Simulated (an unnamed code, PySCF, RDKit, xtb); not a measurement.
# GaNH6O3: ranking a sample of isomers, part 2 of 2

Which of a sample of isomers of GaNH6O3 is the most stable in the gas at 298.15 K, and what are its properties? The sample is small against all isomers, and the most stable one of this formula need not be in it. One structure proposed beforehand is put among the starts (marked given), to see whether the search confirms or beats it.

xtb, the unnamed code and PySCF; isolated molecules.

## 11. c235b at CCSD(T)/def2-SVP

input.yaml reads:

```yaml
basis:
  gaussian:
    orbitals: def2-SVP
crystal:
  periodic: [false, false, false]
  atoms:
    - {symbol: Ga, position_ang: [-1.279947, 0.185908, -1.243087]}
    - {symbol: "N", position_ang: [0.658983, -0.608130, -1.024768]}
    - {symbol: O, position_ang: [0.685308, -1.912566, -1.501546]}
    - {symbol: O, position_ang: [-1.791620, -1.444116, -1.948070]}
    - {symbol: O, position_ang: [-1.635875, 0.267421, 0.529212]}
    - {symbol: H, position_ang: [-0.271452, -2.033630, -1.778851]}
    - {symbol: H, position_ang: [1.413364, -0.087758, -1.479071]}
    - {symbol: H, position_ang: [0.858336, -0.615404, -0.018355]}
    - {symbol: H, position_ang: [-1.260228, 1.430009, -2.185705]}
    - {symbol: H, position_ang: [-2.438096, -1.906816, -1.405038]}
    - {symbol: H, position_ang: [-2.146692, 1.028588, 0.816875]}
total_charge: 0
correlation:
  method: ccsd_t
  frozen_orbitals: {H: 0, "N": 1, O: 1, Ga: 9}
```

Run with:

```console
$ dft run input.yaml --threads 2 --pin off --max-ram 5220MiB --events-out events.jsonl --progress --plain --runs-dir runs
```

The log of the run, shortened:

```text
Warning: RAYON_NUM_THREADS=2 ignored (pool sized by the plan → 2); use --threads N
Functional definition: HF
  name "HF"
[...]
1165 factors; integrals over basis functions are off by at most 1.2e-3 eV
[...]
mean field -60009.98851248 eV, -2205.3264016025 hartree, gradient 1.6e-6 eV, S^2 0.000000; 0 other end points of the search recorded, 0 dependent functions left out
13 core orbitals not correlated: weight in the atoms' cores, before any rotation towards them, 1.000 or more for the frozen orbitals, at most 0.000 for the correlated occupied ones
reference -60009.98851248 eV, -2205.3264016025 hartree; 21, 21 occupied and 84, 84 virtual orbitals, 1165 factors
second order -26.45834293 eV of doubles, -0.00000000 eV of singles
cycle   1  -26.14893963 eV  change    3.1e-1 eV  update   1.2e-1
[...]
cycle   9  -26.99394370 eV  change    8.1e-6 eV  update   2.1e-5
perturbative correction -0.67808824 eV, -0.0249192833 hartree
Total energy: -60037.66054442 eV, -2206.3433300195 hartree
```

It took 27 s on 2 threads of Arm Neoverse V2, shared host; peak memory 0.69 GiB.

## 12. Free energies and the winner

Energies in kcal/mol from c340a; G adds the thermal terms to the CCSD(T)/def2-SVP + MP2/def2-TZVPP - MP2/def2-SVP energy. The columns left of the relaxed level are at the tight-binding geometries.

```tsv
label	SMILES	spin	GFN2-xTB	HF/STO-3G	r2SCAN-D4/def2-SVP	PBE0-D4/def2-SVP	HF/def2-SVP	MP2/def2-SVP	CCSD(T)/def2-SVP + MP2/def2-TZVPP - MP2/def2-SVP	G	share at equilibrium	T1
c340a	[NH3+][Ga-]([OH])([OH])[OH]	singlet	0.0	0.0	0.0	0.0	0.0	0.0	0.0	0.0	100.0 %	0.012
c235b	O[NH2+][GaH-]([OH])[OH]	singlet	48.2	42.6	69.6	58.1	68.5	67.6	67.5	65.8	< 0.1 %	0.012
c166b	[NH3+][O][GaH-]([OH])[OH]	singlet	57.7	58.6	64.2	66.0	77.8	76.6	74.9	74.9	< 0.1 %	0.013
```

Lowest found: c340a, `[NH3+][Ga-]([OH])([OH])[OH]`, a singlet. Bond lengths: Ga1–N2 2.078 Å, Ga1–O3 1.808 Å, Ga1–O4 1.808 Å, Ga1–O5 1.808 Å, N2–H6 1.020 Å, N2–H7 1.020 Å, N2–H8 1.020 Å, O3–H9 0.962 Å, O4–H10 0.962 Å, O5–H11 0.962 Å. Some angles: N2–Ga1–O3 98.7°, N2–Ga1–O4 98.5°, N2–Ga1–O5 98.7°, O3–Ga1–O4 117.8°, O3–Ga1–O5 117.8°, O4–Ga1–O5 117.8°, Ga1–N2–H6 109.6°, Ga1–N2–H7 109.7°, Ga1–N2–H8 109.6°, Ga1–O3–H9 112.5°.

```xyz
11

Ga    0.4621   -0.2085   -0.2332
N    -1.2544    0.5564    0.6535
O     1.6330    0.1340    1.1008
O     0.5094    0.8590   -1.6914
O    -0.0842   -1.9172   -0.4565
H    -1.0310    0.9107    1.5832
H    -1.9568   -0.1787    0.7323
H    -1.6238    1.3163    0.0826
H     2.0949   -0.6560    1.3961
H     1.3428    1.3315   -1.7744
H    -0.0266   -2.2046   -1.3723
```

## 13. Density, orbitals and dipole (PBE0/def2-SVPD)

input.yaml reads:

```yaml
basis:
  gaussian: {orbitals: def2-SVPD}
crystal:
  periodic: [false, false, false]
  atoms:
    - {symbol: Ga, position_ang: [0.462136, -0.208539, -0.233212]}
    - {symbol: "N", position_ang: [-1.254407, 0.556354, 0.653452]}
    - {symbol: O, position_ang: [1.632964, 0.133994, 1.100763]}
    - {symbol: O, position_ang: [0.509427, 0.858967, -1.691364]}
    - {symbol: O, position_ang: [-0.084195, -1.917185, -0.456469]}
    - {symbol: H, position_ang: [-1.031022, 0.910684, 1.583208]}
    - {symbol: H, position_ang: [-1.956843, -0.178660, 0.732299]}
    - {symbol: H, position_ang: [-1.623817, 1.316335, 0.082585]}
    - {symbol: H, position_ang: [2.094924, -0.655962, 1.396085]}
    - {symbol: H, position_ang: [1.342755, 1.331496, -1.774442]}
    - {symbol: H, position_ang: [-0.026621, -2.204582, -1.372304]}
hamiltonian: {xc: {name: PBE0}}
output: {forces: true, orbitals: {seedname: orbitals}}
```

Run with:

```console
$ dft run input.yaml --threads 2 --pin off --max-ram 5220MiB --events-out events.jsonl --progress --plain --runs-dir runs
```

The log of the run, shortened:

```text
Warning: RAYON_NUM_THREADS=2 ignored (pool sized by the plan → 2); use --threads N
[... 2 set-up lines as earlier in the session ...]
[...]
1564 factors; their error is unknown
[...]
mean field -60083.49882488 eV, -2208.0278557561 hartree, gradient 7.4e-6 eV, S^2 0.000000; 0 other end points of the search recorded, 0 dependent functions left out
[...]
reference -60083.49886769 eV, -2208.0278573293 hartree; 34, 34 occupied and 141, 141 virtual orbitals, 1564 factors
Total energy: -60083.49886769 eV, -2208.0278573293 hartree
Atom 0 at     0.462136    -0.208539    -0.233212 Å, force    -0.202883     0.090471     0.105339 eV/Å
Atom 1 at    -1.254407     0.556354     0.653452 Å, force    -0.000119     0.000180     0.000135 eV/Å
Atom 2 at     1.632964     0.133994     1.100763 Å, force     0.184829    -0.106132     0.145794 eV/Å
Atom 3 at     0.509427     0.858967    -1.691364 Å, force     0.153793     0.153415    -0.139719 eV/Å
Atom 4 at    -0.084195    -1.917185    -0.456469 Å, force    -0.018174    -0.190978    -0.173038 eV/Å
Atom 5 at    -1.031022     0.910684     1.583208 Å, force    -0.041973    -0.018389    -0.070532 eV/Å
Atom 6 at    -1.956843    -0.178660     0.732299 Å, force     0.039579     0.073926     0.007197 eV/Å
Atom 7 at    -1.623817     1.316335     0.082585 Å, force     0.007360    -0.057825     0.060646 eV/Å
Atom 8 at     2.094924    -0.655962     1.396085 Å, force     0.010949     0.102848     0.048305 eV/Å
Atom 9 at     1.342755     1.331496    -1.774442 Å, force    -0.089564     0.015362    -0.069077 eV/Å
Atom 10 at    -0.026621    -2.204582    -1.372304 Å, force    -0.043796    -0.062877     0.084950 eV/Å
Dipole moment:    -0.572919     0.254808     0.294741 e Å
```

It took 8.4 s on 2 threads of Arm Neoverse V2, shared host; peak memory 0.52 GiB.

## 14. Electronic excitations (TD-CAM-B3LYP/def2-SVPD)

An in-house driver calls PySCF's response routines at TD-CAM-B3LYP/def2-SVPD; it has no typed input.

The log of the run:

```text
coarse grid: 42912 points
cycle   1  E = -2208.3008682852  dE = -1.827e-01  |g| = 1.294e+00  |ddm| = 4.607e+00
cycle   2  E = -2207.9938738493  dE =  3.070e-01  |g| = 1.865e+00  |ddm| = 3.778e+00
cycle   3  E = -2208.6108565351  dE = -6.170e-01  |g| = 6.030e-02  |ddm| = 2.216e+00
cycle   4  E = -2208.6114678216  dE = -6.113e-04  |g| = 3.293e-02  |ddm| = 1.713e-01
cycle   5  E = -2208.6116630381  dE = -1.952e-04  |g| = 8.262e-03  |ddm| = 3.528e-02
cycle   6  E = -2208.6116766657  dE = -1.363e-05  |g| = 9.617e-04  |ddm| = 1.633e-02
cycle   7  E = -2208.6116769853  dE = -3.195e-07  |g| = 4.091e-04  |ddm| = 3.769e-03
final grid: 90144 points
cycle   8  E = -2208.6116088132  dE = -3.984e-08  |g| = 4.573e-04  |ddm| = 3.660e-03
cycle   9  E = -2208.6116088075  dE =  5.703e-09  |g| = 5.115e-04  |ddm| = 9.684e-04
cycle  10  E = -2208.6116088424  dE = -3.488e-08  |g| = 3.190e-05  |ddm| = 4.743e-04
cycle  11  E = -2208.6116088425  dE = -1.755e-10  |g| = 1.443e-05  |ddm| = 5.923e-05
converged SCF energy = -2208.6116088425

Static polarisability (au): isotropic 50.613, principal 50.556 50.640 50.643

Singlet excitations
state   eV       nm        f      main configurations
  1   6.6346    186.9   0.05384   H->L 0.78
  2   6.6358    186.8   0.05402   H-1->L 0.78
  3   6.6631    186.1   0.11025   H-2->L 0.84
  4   7.4478    166.5   0.05770   H-3->L 0.70
  5   7.4493    166.4   0.05717   H-4->L 0.70
  6   7.9180    156.6   0.00220   H-2->L+1 0.64, H-2->L 0.10
  7   8.0904    153.2   0.02034   H->L+1 0.41, H-1->L+1 0.28
  8   8.0916    153.2   0.02026   H-1->L+1 0.41, H->L+1 0.28

Triplet excitations (Tamm-Dancoff, eV): 6.2816 6.2826 6.3128
```

The roots found:

```tsv
excited state	energy (eV)	strength
1	6.635	0.0538
2	6.636	0.0540
3	6.663	0.1103
4	7.448	0.0577
5	7.449	0.0572
6	7.918	0.0022
7	8.090	0.0203
8	8.092	0.0203
```

## 15. NMR shieldings (GIAO PBE0/pcSseg-1)

An in-house driver calls PySCF's response routines at GIAO PBE0/pcSseg-1; it has no typed input.

The log of the run:

```text
coarse grid: 42912 points
cycle   1  E = -2207.8597058008  dE = -1.249e-01  |g| = 1.604e+00  |ddm| = 3.090e+00
cycle   2  E = -2207.2617118067  dE =  5.980e-01  |g| = 2.434e+00  |ddm| = 2.238e+00
cycle   3  E = -2208.2229173185  dE = -9.612e-01  |g| = 1.657e-01  |ddm| = 1.559e+00
cycle   4  E = -2208.2273810690  dE = -4.464e-03  |g| = 7.392e-02  |ddm| = 1.375e-01
cycle   5  E = -2208.2282063395  dE = -8.253e-04  |g| = 1.512e-02  |ddm| = 4.259e-02
cycle   6  E = -2208.2282517428  dE = -4.540e-05  |g| = 1.433e-03  |ddm| = 1.149e-02
cycle   7  E = -2208.2282520828  dE = -3.400e-07  |g| = 3.990e-04  |ddm| = 9.653e-04
final grid: 90144 points
cycle   8  E = -2208.2282166544  dE = -3.402e-08  |g| = 4.604e-04  |ddm| = 8.575e-04
cycle   9  E = -2208.2282166429  dE =  1.155e-08  |g| = 5.639e-04  |ddm| = 4.718e-04
cycle  10  E = -2208.2282166775  dE = -3.456e-08  |g| = 2.283e-05  |ddm| = 2.585e-04
cycle  11  E = -2208.2282166775  dE = -8.004e-11  |g| = 1.108e-05  |ddm| = 1.842e-05
converged SCF energy = -2208.2282166775

GIAO shielding tensors (ppm)
atom      isotropic    diamagn.    paramagn.     s11        s22        s33       span
  0 Ga    1506.174    2642.690   -1136.516   1301.901   1608.099   1608.522    306.620
  1 N      228.802     320.789     -91.988    226.334    226.390    233.680      7.346
  2 O      321.118     393.005     -71.887    300.518    324.083    338.752     38.234
  3 O      321.113     393.019     -71.905    300.431    324.128    338.781     38.349
  4 O      321.062     393.033     -71.971    300.503    323.943    338.740     38.237
  5 H       29.283      30.366      -1.083     22.512     26.180     39.158     16.645
  6 H       29.286      30.370      -1.084     22.517     26.175     39.165     16.647
  7 H       29.280      30.381      -1.102     22.500     26.194     39.145     16.645
  8 H       31.131      31.780      -0.648     21.973     25.493     45.929     23.956
  9 H       31.133      31.790      -0.658     21.973     25.485     45.939     23.966
 10 H       31.132      31.799      -0.667     21.978     25.493     45.926     23.947
```

Isotropic shieldings, averaged over atoms that the bond graph makes equivalent (absolute, not shifts):

```tsv
atoms	shielding (ppm)
Ga1	1506.2
N2	228.8
O3, O4, O5	321.1
H6, H7, H8	29.28
H9, H10, H11	31.13
```

## 16. The cation at the same geometry (PBE0/def2-SVPD)

input.yaml reads:

```yaml
crystal:
  periodic: [false, false, false]
  atoms:
    - symbol: Ga
      position_ang: [0.462136, -0.208539, -0.233212]
    - symbol: "N"
      position_ang: [-1.254407, 0.556354, 0.653452]
    - symbol: O
      position_ang: [1.632964, 0.133994, 1.100763]
    - symbol: O
      position_ang: [0.509427, 0.858967, -1.691364]
    - symbol: O
      position_ang: [-0.084195, -1.917185, -0.456469]
    - symbol: H
      position_ang: [-1.031022, 0.910684, 1.583208]
    - symbol: H
      position_ang: [-1.956843, -0.178660, 0.732299]
    - symbol: H
      position_ang: [-1.623817, 1.316335, 0.082585]
    - symbol: H
      position_ang: [2.094924, -0.655962, 1.396085]
    - symbol: H
      position_ang: [1.342755, 1.331496, -1.774442]
    - symbol: H
      position_ang: [-0.026621, -2.204582, -1.372304]
basis:
  gaussian: {orbitals: def2-SVPD}
total_charge: 1
magnetization: {spin_polarized: true, initial_magnetization: 1}
hamiltonian: {xc: pbe0}
```

Run with:

```console
$ dft run input.yaml --threads 2 --pin off --max-ram 5220MiB --events-out events.jsonl --progress --plain --runs-dir runs
```

The log of the run:

```text
Warning: RAYON_NUM_THREADS=2 ignored (pool sized by the plan → 2); use --threads N
[... 2 set-up lines as earlier in the session ...]
  parameter a = 0.25
  parameter kappa = 0.804
  parameter beta = 0.06672455060314922
  exchange = (1 - a)*pbe_x(kappa = kappa, mu = beta*pi^2/3) + a*exact_x
  correlation = pbe_c(beta = beta)
1564 factors; their error is unknown
mean field evaluation 1: about -60050.4899 eV, gradient 8.0e1 eV
mean field evaluation 2: about -60013.6229 eV, gradient 1.2e2 eV
mean field evaluation 4: about -60072.7257 eV, gradient 1.0e1 eV
mean field evaluation 8: about -60073.1602 eV, gradient 3.4e-1 eV
mean field evaluation 16: about -60073.3739 eV, gradient 2.3e-3 eV
mean field evaluation 32: about -60072.8872 eV, gradient 8.6e0 eV
mean field evaluation 64: about -60073.0674 eV, gradient 1.9e0 eV
mean field -60073.37390157 eV, -2207.6557716874 hartree, gradient 9.1e-6 eV, S^2 0.758613; 6 other end points of the search recorded, 0 dependent functions left out
reference -60073.37394813 eV, -2207.6557733984 hartree; 34, 33 occupied and 141, 142 virtual orbitals, 1564 factors
Total energy: -60073.37394813 eV, -2207.6557733984 hartree
```

Run time: 48 s. Hardware: 2 threads of Arm Neoverse V2, shared host; peak memory 0.71 GiB.

Difference from the parent: 10.12 eV.

## 17. The anion at the same geometry (PBE0/def2-SVPD)

input.yaml reads:

```yaml
crystal:
  periodic: [false, false, false]
  atoms:
    - {symbol: Ga, position_ang: [0.462136, -0.208539, -0.233212]}
    - {symbol: N, position_ang: [-1.254407, 0.556354, 0.653452]}
    - {symbol: O, position_ang: [1.632964, 0.133994, 1.100763]}
    - {symbol: O, position_ang: [0.509427, 0.858967, -1.691364]}
    - {symbol: O, position_ang: [-0.084195, -1.917185, -0.456469]}
    - {symbol: H, position_ang: [-1.031022, 0.910684, 1.583208]}
    - {symbol: H, position_ang: [-1.956843, -0.178660, 0.732299]}
    - {symbol: H, position_ang: [-1.623817, 1.316335, 0.082585]}
    - {symbol: H, position_ang: [2.094924, -0.655962, 1.396085]}
    - {symbol: H, position_ang: [1.342755, 1.331496, -1.774442]}
    - {symbol: H, position_ang: [-0.026621, -2.204582, -1.372304]}
basis:
  gaussian:
    orbitals: def2-SVPD
hamiltonian:
  xc: pbe0
scf:
  lower_state_search: off
magnetization:
  spin_polarized: true
  initial_magnetization: 1
total_charge: -1
```

Run with:

```console
$ dft run input.yaml --threads 2 --pin off --max-ram 5220MiB --events-out events.jsonl --progress --plain --runs-dir runs
```

The log of the run, shortened:

```text
Warning: RAYON_NUM_THREADS=2 ignored (pool sized by the plan → 2); use --threads N
[... 2 set-up lines as earlier in the session ...]
[...]
1564 factors; their error is unknown
[...]
mean field -60082.91603877 eV, -2208.0064387614 hartree, gradient 5.9e-6 eV, S^2 0.750433; 0 other end points of the search recorded, 0 dependent functions left out
reference -60082.91608201 eV, -2208.0064403507 hartree; 35, 34 occupied and 140, 141 virtual orbitals, 1564 factors
Total energy: -60082.91608201 eV, -2208.0064403507 hartree
Checks for a lower state left out: stability, starts, cluster_reference, orbital_swaps, neighbouring_geometries, increment
```

Wall time 8.7 s (2 threads of Arm Neoverse V2, shared host); peak memory 0.6 GiB.

Parent less the species with the added electron: -0.58 eV. The extra electron isn't bound at this geometry, so the number measures the basis, not the molecule.

## 18. The triplet at the same geometry (PBE0/def2-SVPD)

input.yaml reads:

```yaml
crystal:
  periodic: [false, false, false]
  atoms:
    - symbol: Ga
      position_ang: [0.462136, -0.208539, -0.233212]
    - symbol: N
      position_ang: [-1.254407, 0.556354, 0.653452]
    - symbol: O
      position_ang: [1.632964, 0.133994, 1.100763]
    - symbol: O
      position_ang: [0.509427, 0.858967, -1.691364]
    - symbol: O
      position_ang: [-0.084195, -1.917185, -0.456469]
    - symbol: H
      position_ang: [-1.031022, 0.910684, 1.583208]
    - symbol: H
      position_ang: [-1.956843, -0.178660, 0.732299]
    - symbol: H
      position_ang: [-1.623817, 1.316335, 0.082585]
    - symbol: H
      position_ang: [2.094924, -0.655962, 1.396085]
    - symbol: H
      position_ang: [1.342755, 1.331496, -1.774442]
    - symbol: H
      position_ang: [-0.026621, -2.204582, -1.372304]
basis:
  gaussian:
    orbitals: def2-SVPD
total_charge: 0
magnetization:
  spin_polarized: true
  initial_magnetization: 2
hamiltonian:
  xc: pbe0
```

Run with:

```console
$ dft run input.yaml --threads 2 --pin off --max-ram 5220MiB --events-out events.jsonl --progress --plain --runs-dir runs
```

The log of the run, shortened:

```text
Warning: RAYON_NUM_THREADS=2 ignored (pool sized by the plan → 2); use --threads N
[... 2 set-up lines as earlier in the session ...]
[...]
1564 factors; their error is unknown
[...]
mean field -60077.27649660 eV, -2207.7991894093 hartree, gradient 1.8e-6 eV, S^2 2.010190; 12 other end points of the search recorded, 0 dependent functions left out
reference -60077.27654755 eV, -2207.7991912820 hartree; 35, 33 occupied and 140, 142 virtual orbitals, 1564 factors
Total energy: -60077.27654755 eV, -2207.7991912820 hartree
```

It took 2.4 min on 2 threads of Arm Neoverse V2, shared host; peak memory 1 GiB.

It lies 6.22 eV above the singlet.

## 19. Results

What follows sums up all 2 parts.

```
                                           quantity                                                                    value
                             lowest structure found                                     [NH3+][Ga-]([OH])([OH])[OH], singlet
                                      next finalist              O[NH2+][GaH-]([OH])[OH], singlet, 65.8 kcal/mol higher in G
          share at equilibrium, among the finalists                                                                  100.0 %
                                             funnel  18 starts, 12 minima at GFN2-xTB, 7 screening runs, 3 relaxed, 3 ranked
                     dipole moment (PBE0/def2-SVPD)                                                                   3.33 D
                       HOMO energy (PBE0/def2-SVPD)                                                                 -8.07 eV
                       LUMO energy (PBE0/def2-SVPD)                                                                 -0.58 eV
                     HOMO–LUMO gap (PBE0/def2-SVPD)                                                                  7.49 eV
         lowest excitation (TD-CAM-B3LYP/def2-SVPD)                                                      6.63 eV (f = 0.054)
lowest triplet excitation, same level, Tamm-Dancoff                                                                  6.28 eV
                         vertical ionisation energy                                                                 10.12 eV
                         vertical electron affinity                       -0.58 eV (unbound: the value depends on the basis)
                      vertical triplet less singlet                                                                 +6.22 eV
```

**Reading.** The search ends on `[NH3+][Ga-]([OH])([OH])[OH]`. The margin of 65.8 kcal/mol over the next finalist is beyond the usual error of the last level; it says nothing of structures that weren't ranked. GFN2-xTB, HF/STO-3G, r2SCAN-D4/def2-SVP, PBE0-D4/def2-SVP, HF/def2-SVP and MP2/def2-SVP already put its bonding pattern lowest among the structures in one piece. The structure proposed beforehand is the winner. Lowest found is not proven lowest: the search is finite, and each finalist counts with one conformer. Only 7 drawn patterns were tried, so whole families of isomers are missing, and the result ranks this sample alone.
